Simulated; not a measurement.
**BaCaSe2: a single-point run**

The task is a single-point run on BaCaSe2. The structure is shown as the input types it. The cell is built on a prototype (ordering on rocksalt) and needn't be the phase found in nature.

Program: an electronic-structure code. Level of theory: density functional or hybrid calculation with the settings of its input, plane waves (as first typed). These are calculated values, not measurements.

**1. The system as given**

Symmetry: R-3m, No. 166, trigonal system. Conventional cell: a = 4.442 Å, b = 4.442 Å, c = 21.889 Å, α = 90.00°, β = 90.00°, γ = 120.00°. Ca (site symmetry -3m) is surrounded by 6 Se at 3.04 Å. Around Ba (site symmetry -3m) lie 6 Se at 3.26 Å. Se (site symmetry 3m) has 3 Ca at 3.04 Å and 3 Ba at 3.26 Å as nearest neighbours.

As a file:

```
CELL_PARAMETERS angstrom
2.22078 1.28217 7.29633
-2.22078 1.28217 7.29633
0.00000 -2.56433 7.29633
ATOMIC_POSITIONS crystal
Ca 0.00000 0.00000 0.00000
Ba 0.50000 0.50000 0.50000
Se 0.25880 0.25880 0.25880
Se 0.74120 0.74120 0.74120
```

**2. Input and run**

The input, input.yaml:

```yaml
crystal:
  lattice:
    - [2.2207756319, 1.2821654089, 7.2963255843]
    - [-2.2207756319, 1.2821654089, 7.2963255843]
    - [0.0, -2.5643308177, 7.2963255843]
  atoms:
    - { symbol: Ca, position: [1.0, 0.0, 0.0] }
    - { symbol: Ba, position: [0.5, 0.5, 0.5] }
    - { symbol: Se, position: [0.2587972491, 0.2587972491, 0.2587972491] }
    - { symbol: Se, position: [0.7412027509, 0.7412027509, 0.7412027509] }
kpoints:
  mp_grid: { grid: [4, 4, 4] }
hamiltonian:
  xc: pbe
scf:
  occupations: { method: fixed }
  n_extra_bands: 5
  mixing: { beta: -0.3 }
  max_iter: 50
output:
  forces: true
  stress: true
  eigenvalues: true
```

Command:

```sh
$ dft run input.yaml --threads 4 --pin off --max-ram 3686MiB --backend cpu --events-out ev --progress --plain --runs-dir out
```

Q: Will this input give a usable result? If not, why, and what should change?

Nothing was computed: the input was turned down at the start. Its message: «invalid value for `scf.mixing.beta`: must be finite and in (0, 1]; got -0.3»

The suspect setting: scf.mixing.beta is -0.3. The number typed is not permitted for that setting.

What to do: delete scf.mixing.beta (the default then holds).

Timing: the run behind this (4 atoms in its input) lasted 0.01 s of wall time on 4 threads (processor not recorded). The program was a development build.
